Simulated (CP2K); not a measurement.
# C2H9BN2 (SMILES NBCCN) at GFN1-xTB

Aim: the vertical ionisation energy of C2H9BN2 at GFN1-xTB, from 2 runs. 

The calculation is run with CP2K 2026.2.

2 further runs of the same task are left out: 1 that didn't finish, 1 set aside as unsound or not needed.

**1. The structure to begin with**

C2H9BN2 has 14 atoms, charge 0, and is taken as a singlet. As SMILES, `NBCCN`. Geometry: a rough force-field guess. This is one conformer, not always the lowest.

Bond lengths: N1–B2 1.498 Å, B2–C3 1.607 Å, C3–C4 1.607 Å, C4–N5 1.388 Å, N1–H6 1.026 Å, N1–H7 1.093 Å, B2–H8 1.152 Å, C3–H9 1.117 Å, C3–H10 1.065 Å, C4–H11 1.086 Å, C4–H12 1.133 Å, N5–H13 0.987 Å, N5–H14 1.040 Å. Some angles: N1–B2–C3 121.4°, B2–C3–C4 110.2°, C3–C4–N5 113.1°, N1–B2–H8 118.6°, C3–B2–H8 119.8°, B2–N1–H6 111.4°, B2–N1–H7 106.0°, B2–C3–H9 106.9°, B2–C3–H10 108.2°, C4–C3–H9 107.4°.

**2. Energy and forces at GFN1-xTB**

qs.inp

```
&FORCE_EVAL
  METHOD QS
  &DFT
    CHARGE 0
    MULTIPLICITY 1
    &QS
      METHOD XTB
      EPS_DEFAULT 1.0E-10
      &XTB
        GFN_TYPE 1
        CHECK_ATOMIC_CHARGES F
      &END XTB
    &END QS
    &POISSON
      PERIODIC NONE
      POISSON_SOLVER ANALYTIC
    &END POISSON
    &SCF
      SCF_GUESS ATOMIC
      EPS_SCF 1.0E-07
      MAX_SCF 40
      &OT ON
        MINIMIZER DIIS
        PRECONDITIONER FULL_ALL
      &END OT
      &OUTER_SCF
        EPS_SCF 1.0E-07
        MAX_SCF 10
      &END OUTER_SCF
    &END SCF
    &PRINT
      &MOMENTS
        PERIODIC F
        REFERENCE COM
        MAX_MOMENT 1
      &END MOMENTS
      &MO_CUBES
        NLUMO 1
        NHOMO -1
        WRITE_CUBE F
      &END MO_CUBES
      &HIRSHFELD OFF
      &END HIRSHFELD
    &END PRINT
  &END DFT
  &SUBSYS
    &CELL
      ABC [angstrom] 20 19.9 19.8
      PERIODIC NONE
    &END CELL
    &COORD
      N      8.801150    11.180450    11.824800
      B      8.628550     9.933250    11.012800
      C      8.868750     9.927950     9.424300
      C     10.138050     9.013050     9.059400
      N     11.325550     9.490850     9.595400
      H      9.719250    11.608050    11.662600
      H      8.117950    11.916850    11.394400
      H      8.384450     8.948650    11.558900
      H      9.117750    10.976350     9.130500
      H      7.980750     9.575050     8.954900
      H     10.128350     8.944950     7.975200
      H      9.887650     7.983150     9.460800
      H     12.019250     8.828550     9.363900
      H     11.548950    10.392850     9.129300
    &END COORD
  &END SUBSYS
  &PRINT
    &FORCES ON
    &END FORCES
  &END PRINT
&END FORCE_EVAL
&GLOBAL
  PROJECT_NAME qs
  RUN_TYPE ENERGY_FORCE
  PRINT_LEVEL MEDIUM
&END GLOBAL
```

Command:

```sh
$ OMP_NUM_THREADS=1 cp2k.psmp qs.inp > qs.out
```

The program printed:

```text
CP2K| version string:                                       CP2K version 2026.2
[...]
 GLOBAL| Method name                                                        CP2K
[...]
 GLOBAL| Run type                                                   ENERGY_FORCE
[...]
                             - Atoms:                                         14
[...]
                             - Spherical basis functions:                     38
[...]
 Number of electrons:                                                         30
[...]
     1 OT DIIS     0.15E+00    0.0     0.04479366       -16.8082804147 -1.68E+01
[...]
    10 OT DIIS     0.15E+00    0.0     0.00000006       -16.8751032718 -3.13E-12
  *** SCF run converged in    10 steps ***
[...]
 TB_DIPOLE| Moment [Debye]          0.50480068       0.26892833      -1.82167506
 TB_DIPOLE| Derivative [a.u.]       0.00000000       0.00000000       0.00000000
[...]
 ENERGY| Total FORCE_EVAL ( QS ) energy [hartree]            -16.875103271849241
 FORCES| Atomic forces [hartree/bohr]
 FORCES|   Atom     x               y               z               |f|
 FORCES|      1 -2.55444792E-02  2.78691604E-02 -3.14589606E-02   4.91820773E-02
 FORCES|      2  1.28720284E-02  1.82479394E-02 -7.72178302E-03   2.36284223E-02
 FORCES|      3  3.99013446E-02  1.63566855E-02  2.54687665E-02   5.00830963E-02
 FORCES|      4 -8.02420014E-02 -2.07688615E-02  1.89676554E-03   8.29079135E-02
 FORCES|      5  1.75751960E-02  4.38065505E-02  1.07170737E-02   4.84020356E-02
 FORCES|      6 -6.11507128E-03 -6.75228156E-03  1.71373954E-03   9.26953646E-03
 FORCES|      7  2.75106279E-02 -3.05574978E-02  1.99178291E-02   4.56871451E-02
 FORCES|      8 -5.79797469E-03 -1.50973531E-02  8.99183484E-03   1.85040448E-02
 FORCES|      9 -6.58198490E-03 -1.39031610E-02 -4.65671794E-03   1.60718833E-02
 FORCES|     10 -9.30620363E-03 -5.54006218E-03 -1.31080371E-02   1.70034806E-02
 FORCES|     11  4.45597447E-03 -1.85102996E-03 -1.17145520E-02   1.26693626E-02
 FORCES|     12  8.83105523E-03  1.64938868E-02 -5.82041209E-03   1.95936988E-02
 FORCES|     13  2.28510561E-02 -1.30488906E-02 -3.57259018E-03   2.65557473E-02
[...]
```

Wall time 0.64 s (1 thread of Arm Neoverse N1, shared host); peak memory 0.15 GiB.

**3. The doublet cation, same level**

job.inp

```
&GLOBAL
   PROJECT job
   RUN_TYPE ENERGY_FORCE
   PRINT_LEVEL MEDIUM
&END GLOBAL

&FORCE_EVAL
   METHOD Quickstep
   &DFT
      CHARGE 1
      MULTIPLICITY 2
      UNRESTRICTED_KOHN_SHAM T
      &QS
         METHOD XTB
         EPS_DEFAULT 1.0E-10
         &XTB
            GFN_TYPE 1
            CHECK_ATOMIC_CHARGES F
         &END XTB
      &END QS
      &POISSON
         PERIODIC NONE
         POISSON_SOLVER ANALYTIC
      &END POISSON
      &SCF
         SCF_GUESS ATOMIC
         EPS_SCF 1.0E-07
         MAX_SCF 150
         &DIAGONALIZATION
            ALGORITHM STANDARD
         &END DIAGONALIZATION
         &MIXING
            METHOD BROYDEN_MIXING
            ALPHA 0.4
            NBUFFER 8
         &END MIXING
      &END SCF
      &PRINT
         &MOMENTS
            PERIODIC F
            REFERENCE COM
            MAX_MOMENT 1
         &END MOMENTS
         &MO ON
            ENERGIES T
            OCCUPATION_NUMBERS T
            NDIGITS 6
            &EACH
               QS_SCF 0
            &END EACH
            ADD_LAST NUMERIC
         &END MO
         &HIRSHFELD OFF
         &END HIRSHFELD
      &END PRINT
   &END DFT
   &SUBSYS
      &CELL
         ABC [angstrom] 20 19.9 19.8
         PERIODIC NONE
      &END CELL
      &COORD
         N      8.801150    11.180450    11.824800
         B      8.628550     9.933250    11.012800
         C      8.868750     9.927950     9.424300
         C     10.138050     9.013050     9.059400
         N     11.325550     9.490850     9.595400
         H      9.719250    11.608050    11.662600
         H      8.117950    11.916850    11.394400
         H      8.384450     8.948650    11.558900
         H      9.117750    10.976350     9.130500
         H      7.980750     9.575050     8.954900
         H     10.128350     8.944950     7.975200
         H      9.887650     7.983150     9.460800
         H     12.019250     8.828550     9.363900
         H     11.548950    10.392850     9.129300
      &END COORD
   &END SUBSYS
   &PRINT
      &FORCES ON
      &END FORCES
   &END PRINT
&END FORCE_EVAL
```

Command:

```sh
$ OMP_NUM_THREADS=1 cp2k.psmp job.inp > job.out
```

The program printed:

```text
CP2K| version string:                                       CP2K version 2026.2
[...]
 GLOBAL| Method name                                                        CP2K
[...]
 GLOBAL| Run type                                                   ENERGY_FORCE
[...]
                             - Atoms:                                         14
[...]
                             - Spherical basis functions:                     38
[...]
 Number of electrons:                                                         15
[...]
     1 NoMix/Diag. 0.40E+00    0.0     0.91351991       -16.2797816832 -1.63E+01
[...]
    82 Broy./Diag. 0.40E+00    0.0     0.00000004       -16.3740531859 -2.64E-08
  *** SCF run converged in    82 steps ***
[...]
 TB_DIPOLE| Moment [Debye]          0.33859899       0.66746764      -1.53051952
 TB_DIPOLE| Derivative [a.u.]       0.00000000       0.00000000       0.00000000
[...]
 ENERGY| Total FORCE_EVAL ( QS ) energy [hartree]            -16.374053187247689
 FORCES| Atomic forces [hartree/bohr]
 FORCES|   Atom     x               y               z               |f|
 FORCES|      1 -2.24832826E-02  1.73044067E-02 -6.63045526E-02   7.21195825E-02
 FORCES|      2  9.40308382E-03  1.88374133E-02  1.39424218E-02   2.52518762E-02
 FORCES|      3  4.64834953E-02  1.68611864E-02  8.76777096E-03   5.02184104E-02
 FORCES|      4 -7.23275775E-02 -1.72814596E-02  2.77421887E-02   7.93697446E-02
 FORCES|      5  4.42078414E-03  3.62390416E-02 -1.88649669E-02   4.10937762E-02
 FORCES|      6 -3.87120260E-03 -4.10348780E-03  1.13694832E-02   1.26921224E-02
 FORCES|      7  2.30522037E-02 -2.76917772E-02  2.85853492E-02   4.59930517E-02
 FORCES|      8 -5.62843813E-03 -1.29598253E-02  5.71310316E-03   1.52406015E-02
 FORCES|      9 -7.62503544E-03 -1.37673652E-02 -2.10057963E-03   1.58774666E-02
 FORCES|     10 -1.11272803E-02 -5.34212430E-03 -9.69415725E-03   1.56949464E-02
 FORCES|     11  2.85147715E-03  2.79870049E-03 -9.14867751E-03   9.98308302E-03
 FORCES|     12  9.99210992E-03  1.57275447E-02 -8.49415564E-03   2.04780029E-02
 FORCES|     13  2.54108099E-02 -1.50377740E-02  3.59087348E-03   2.97445504E-02
[...]
```

Run time: 0.74 s. Hardware: 1 thread of Arm Neoverse N1, shared host; peak memory 0.15 GiB.

**4. Results**

At GFN1-xTB:

```
                                                  quantity          value
                             singlet C2H9BN2: total energy   -16.87510 Eh
singlet C2H9BN2: dipole moment (from atomic charges alone)         1.91 D
                              singlet C2H9BN2: HOMO energy      -10.50 eV
                        singlet C2H9BN2: dispersion energy  -11.38 kJ/mol
                 singlet C2H9BN2: largest force on an atom     4.263 eV/Å
                              doublet cation: total energy   -16.37405 Eh
        doublet cation: HOMO energy (highest over α and β)      -16.67 eV
                         doublet cation: dispersion energy  -11.38 kJ/mol
                  doublet cation: largest force on an atom     4.081 eV/Å
        vertical ionisation energy (to the doublet cation)      13.634 eV
```

**Reading.** The vertical ionisation energy comes to 13.63 eV (1316 kJ/mol). The largest force (singlet C2H9BN2) is 4.26 eV/Å: the shape isn't a stationary point for this species at this level. No empirical shift is applied, and without it xTB methods put this difference several eV too high. The dipole (singlet C2H9BN2) comes from point charges on the atoms alone, without atomic dipoles, so it is partial.
